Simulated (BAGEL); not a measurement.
# A workflow on AlNH3OF (SMILES [NH2][Al]([OH])[F])

We compute the energy (HF/def2-SV(P)), then the energy (NEVPT2(2,2)/def2-SV(P)), then a single-point energy (CASPT2(2,2)/def2-SV(P)) of AlNH3OF. 

Program for the calculation: BAGEL 1.2.2.

2 further runs of the same task are left out: 2 set aside as unsound or not needed.

### Step 1. Starting point

AlNH3OF has 7 atoms, charge 0, and is taken as a singlet. As SMILES, `[NH2][Al]([OH])[F]`. At this shape a bond of the SMILES string is far longer than usual.

Bond lengths: N1–Al2 1.755 Å, Al2–O3 1.685 Å, Al2–F4 1.644 Å, N1–H5 1.006 Å, O3–H7 0.954 Å. Angles: N1–Al2–O3 124.9°, N1–Al2–F4 118.1°, O3–Al2–F4 117.0°, Al2–N1–H5 123.7°, Al2–O3–H7 124.9°.

### Step 2. The energy at HF/def2-SV(P) (density fitting with svp-jkfit) (run 1)

Input file hf.json:

```json
{ "bagel" : [

{
  "title" : "molecule",
  "basis" : "def2-sv_p_.json",
  "df_basis" : "svp-jkfit",
  "angstrom" : false,
  "geometry" : [
    { "atom" : "N", "xyz" : [ -3.11564626, -0.98853652, -0.81292049 ] },
    { "atom" : "Al", "xyz" : [ -2.29078081, -3.93046215,  0.47700656 ] },
    { "atom" : "O", "xyz" : [  0.54702091, -4.63759767,  1.73783183 ] },
    { "atom" : "F", "xyz" : [ -4.43051770, -6.18320467,  0.46699101 ] },
    { "atom" : "H", "xyz" : [ -4.82282484, -0.60416623, -1.55803951 ] },
    { "atom" : "H", "xyz" : [  0.05593589,  3.27357257, -1.10870232 ] },
    { "atom" : "H", "xyz" : [  1.93937112, -3.49771487,  1.85216026 ] }
  ]
},
{
  "title" : "hf",
  "charge" : 0
},
{
  "title" : "print",
  "file" : "orbitals.molden",
  "orbitals" : true
}

]}
```

The basis set def2-SV(P) is read from a file made from the Basis Set Exchange's data (not shown).

The run is started by

```console
BAGEL_NUM_THREADS=1 BAGEL hf.json > hf.out
```

The log of the run:

```text
* using 1 threads per process

  ===============================================================
  ===============================================================

  *** Geometry ***

  { "atom" : "N", "xyz" : [     -3.115646,     -0.988537,     -0.812920 ] },
  { "atom" : "Al", "xyz" : [     -2.290781,     -3.930462,      0.477007 ] },
  { "atom" : "O", "xyz" : [      0.547021,     -4.637598,      1.737832 ] },
  { "atom" : "F", "xyz" : [     -4.430518,     -6.183205,      0.466991 ] },
  { "atom" : "H", "xyz" : [     -4.822825,     -0.604166,     -1.558040 ] },
  { "atom" : "H", "xyz" : [      0.055936,      3.273573,     -1.108702 ] },
  { "atom" : "H", "xyz" : [      1.939371,     -3.497715,      1.852160 ] },

  Number of auxiliary basis functions:      413

  Since a DF basis is specified, we compute 2- and 3-index integrals:
    o Being stored without compression. Storage requirement is 0.014 GB

  Number of basis functions:       66
  Number of electrons      :       40

    * METHOD: MOLECULE                             0.14

  *** RHF ***

  === Nuclear Repulsion ===
   156.3332046450

      * DIIS with orbital gradients will be used.

  === RHF iteration (def2-sv_p_.json) ===
      0       -471.41039096          0.03484319           0.03
      1       -471.18784972          0.03678772           0.03
      2       -471.77128805          0.01515291           0.03
      3       -471.88032355          0.00779640           0.03
      4       -471.97220139          0.00412552           0.03
      5       -471.99102462          0.00255362           0.03
      6       -471.99525716          0.00071491           0.03
      7       -471.99600108          0.00030148           0.03
      8       -471.99603824          0.00016593           0.03
      9       -471.99606147          0.00007086           0.03
     10       -471.99607063          0.00006463           0.03
     11       -471.99608497          0.00005937           0.03
     12       -471.99612989          0.00004200           0.03
     13       -471.99614993          0.00002613           0.03
     14       -471.99615805          0.00001572           0.03
     15       -471.99615860          0.00001595           0.03
     16       -471.99615896          0.00000375           0.03
     17       -471.99615897          0.00000106           0.03
     18       -471.99615897          0.00000034           0.03
     19       -471.99615897          0.00000015           0.03
     20       -471.99615897          0.00000008           0.03
     21       -471.99615897          0.00000003           0.03
     22       -471.99615897          0.00000001           0.03
     23       -471.99615897          0.00000001           0.03
     24       -471.99615897          0.00000001           0.03
    * SCF iteration converged.

    * Permanent dipole moment:
           (   -0.251208,    -1.087819,     0.278046) a.u.

    * METHOD: HF                                   0.88

    * METHOD: PRINT                                0.01

  ===============================================================
```

Wall time 1.2 s (1 thread of Arm Neoverse V1, shared host); peak memory 0.15 GiB.

### Step 3. The energy at NEVPT2(2,2)/def2-SV(P) (density fitting with svp-jkfit) (run 2)

Input file calc.json:

```json
{ "bagel" : [

{
  "title" : "molecule",
  "basis" : "def2-sv_p_.json",
  "df_basis" : "svp-jkfit",
  "geometry" : [
    { "atom" : "N", "xyz" : [    -3.11564626,    -0.98853652,    -0.81292049 ] },
    { "atom" : "Al", "xyz" : [    -2.29078081,    -3.93046215,     0.47700656 ] },
    { "atom" : "O", "xyz" : [     0.54702091,    -4.63759767,     1.73783183 ] },
    { "atom" : "F", "xyz" : [    -4.43051770,    -6.18320467,     0.46699101 ] },
    { "atom" : "H", "xyz" : [    -4.82282484,    -0.60416623,    -1.55803951 ] },
    { "atom" : "H", "xyz" : [     0.05593589,     3.27357257,    -1.10870232 ] },
    { "atom" : "H", "xyz" : [     1.93937112,    -3.49771487,     1.85216026 ] }
  ]
},

{ "title" : "hf" },

{ "title" : "nevpt2", "nstate" : 1, "nact" : 2, "nclosed" : 19, "active" : [20, 21], "maxiter" : 200, "natocc" : true, "ncore" : 8 },

{ "title" : "print", "file" : "orbitals.molden", "orbitals" : true }

]}
```

The basis set def2-SV(P) is read from a file made from the Basis Set Exchange's data (not shown).

The run is started by

```console
BAGEL_NUM_THREADS=1 BAGEL calc.json > calc.out
```

The log of the run:

```text
* using 1 threads per process

  ===============================================================
  ===============================================================

  *** Geometry ***

  { "atom" : "N", "xyz" : [     -3.115646,     -0.988537,     -0.812920 ] },
  { "atom" : "Al", "xyz" : [     -2.290781,     -3.930462,      0.477007 ] },
  { "atom" : "O", "xyz" : [      0.547021,     -4.637598,      1.737832 ] },
  { "atom" : "F", "xyz" : [     -4.430518,     -6.183205,      0.466991 ] },
  { "atom" : "H", "xyz" : [     -4.822825,     -0.604166,     -1.558040 ] },
  { "atom" : "H", "xyz" : [      0.055936,      3.273573,     -1.108702 ] },
  { "atom" : "H", "xyz" : [      1.939371,     -3.497715,      1.852160 ] },

  Number of auxiliary basis functions:      413

[... 21 lines left out ...]
    * SCF iteration converged.
[... 1 line left out ...]
    * Permanent dipole moment:
[... 28 lines left out ...]
    * Second-order optimization converged. *

     guess   0:   closed 1.                   open ..

  === FCI iteration ===

      0  0      -471.97748016     1.11e-01      0.00
      1  0      -472.14758396     1.28e-02      0.00
      2  0 *    -472.14906579     4.55e-16      0.00

     * ci vector, state   0, <S^2> = 0.0000
       2.     0.7912176626
       .2    -0.6115346354

  === DF-NEVPT2 calculation ===

    * 3-index integral transformation done
    * assembly done

      NEVPT2 correlation energy:   -0.5529267868      0.09

          (+0)     -0.5031540683
          (+0)'    -0.0080553873
          (+1)     -0.0082250383
          (+1)'    -0.0000000000
          (+2)     -0.0000646432
          (-1)     -0.0333467181
          (-1)'     0.0000000000
          (-2)     -0.0000809316

      NEVPT2 total energy:       -472.7019925745

    * METHOD: NEVPT2                               1.54

    * METHOD: PRINT                                0.01

  ===============================================================
```

Wall time 2.7 s (1 thread of Arm Neoverse V1, shared host); peak memory 0.15 GiB.

### Step 4. A single-point energy at CASPT2(2,2)/def2-SV(P) (density fitting with svp-jkfit) (run 3)

Input file job.json:

```json
{ "bagel": [

{
  "title": "molecule",
  "basis": "def2-sv_p_.json",
  "df_basis": "svp-jkfit",
  "angstrom": false,
  "geometry": [
    { "atom": "N", "xyz": [ -3.11564626, -0.98853652, -0.81292049 ] },
    { "atom": "Al", "xyz": [ -2.29078081, -3.93046215,  0.47700656 ] },
    { "atom": "O", "xyz": [  0.54702091, -4.63759767,  1.73783183 ] },
    { "atom": "F", "xyz": [ -4.43051770, -6.18320467,  0.46699101 ] },
    { "atom": "H", "xyz": [ -4.82282484, -0.60416623, -1.55803951 ] },
    { "atom": "H", "xyz": [  0.05593589,  3.27357257, -1.10870232 ] },
    { "atom": "H", "xyz": [  1.93937112, -3.49771487,  1.85216026 ] }
  ]
},
{
  "title": "hf"
},
{
  "title": "casscf",
  "nstate": 1,
  "nact": 2,
  "nclosed": 19,
  "active": [20, 21],
  "maxiter": 200,
  "natocc": true
},
{
  "title": "print",
  "file": "orbitals.molden",
  "orbitals": true
},
{
  "title": "smith",
  "method": "caspt2",
  "ms": true,
  "xms": true,
  "sssr": true,
  "shift": 0.2,
  "shift_imag": true,
  "ncore": 8
}

]}
```

The basis set def2-SV(P) is read from a file made from the Basis Set Exchange's data (not shown).

The run is started by

```console
BAGEL_NUM_THREADS=1 BAGEL job.json > job.out
```

The log of the run:

```text
* using 1 threads per process

  ===============================================================
  ===============================================================

  *** Geometry ***

  { "atom" : "N", "xyz" : [     -3.115646,     -0.988537,     -0.812920 ] },
  { "atom" : "Al", "xyz" : [     -2.290781,     -3.930462,      0.477007 ] },
  { "atom" : "O", "xyz" : [      0.547021,     -4.637598,      1.737832 ] },
  { "atom" : "F", "xyz" : [     -4.430518,     -6.183205,      0.466991 ] },
  { "atom" : "H", "xyz" : [     -4.822825,     -0.604166,     -1.558040 ] },
  { "atom" : "H", "xyz" : [      0.055936,      3.273573,     -1.108702 ] },
  { "atom" : "H", "xyz" : [      1.939371,     -3.497715,      1.852160 ] },

  Number of auxiliary basis functions:      413

[... 21 lines left out ...]
    * SCF iteration converged.
[... 1 line left out ...]
    * Permanent dipole moment:
[... 27 lines left out ...]
    * Second-order optimization converged. *
[... 9 lines left out ...]
     * ci vector, state   0, <S^2> = 0.0000
[... 16 lines left out ...]
    * Zeroth order energy : state  0       -0.4359857748
[... 4 lines left out ...]
       #      aibj      arbs      arbi      airj      risj      airs      arst      rist         Etot      error   time
[... 2 lines left out ...]
       0  -0.50167  -0.00011  -0.03672  -0.00916  -0.00011  -0.00826  -0.00000  -0.00000   -0.5560302  0.0005440   0.05
       1  -0.50168  -0.00011  -0.03677  -0.00916  -0.00011  -0.00831  -0.00000  -0.00000   -0.5561467  0.0000515   0.04
       2  -0.50168  -0.00011  -0.03677  -0.00916  -0.00011  -0.00831  -0.00000  -0.00000   -0.5561479  0.0000049   0.04
       3  -0.50168  -0.00011  -0.03677  -0.00916  -0.00011  -0.00831  -0.00000  -0.00000   -0.5561480  0.0000006   0.05

      ------------------------------------------------------------------------------------------------------------------

    * CASPT2 energy : state  0     -472.7072056700
        w/o shift correction       -472.7052137417
        reference weight              0.8704561142

    * METHOD: SMITH                                0.30

  ===============================================================
```

Wall time 2.9 s (1 thread of Arm Neoverse V1, shared host); peak memory 0.15 GiB.

### Step 5. Outcome

```
                                   quantity          value
         run 1, HF/def2-SV(P): total energy  -471.99616 Eh
        run 1, HF/def2-SV(P): dipole moment         2.92 D
          run 1, HF/def2-SV(P): HOMO energy       -9.52 eV
          run 1, HF/def2-SV(P): LUMO energy       -2.69 eV
        run 1, HF/def2-SV(P): HOMO–LUMO gap        6.83 eV
run 2, NEVPT2(2,2)/def2-SV(P): total energy  -472.70199 Eh
run 3, CASPT2(2,2)/def2-SV(P): total energy  -472.70721 Eh
```
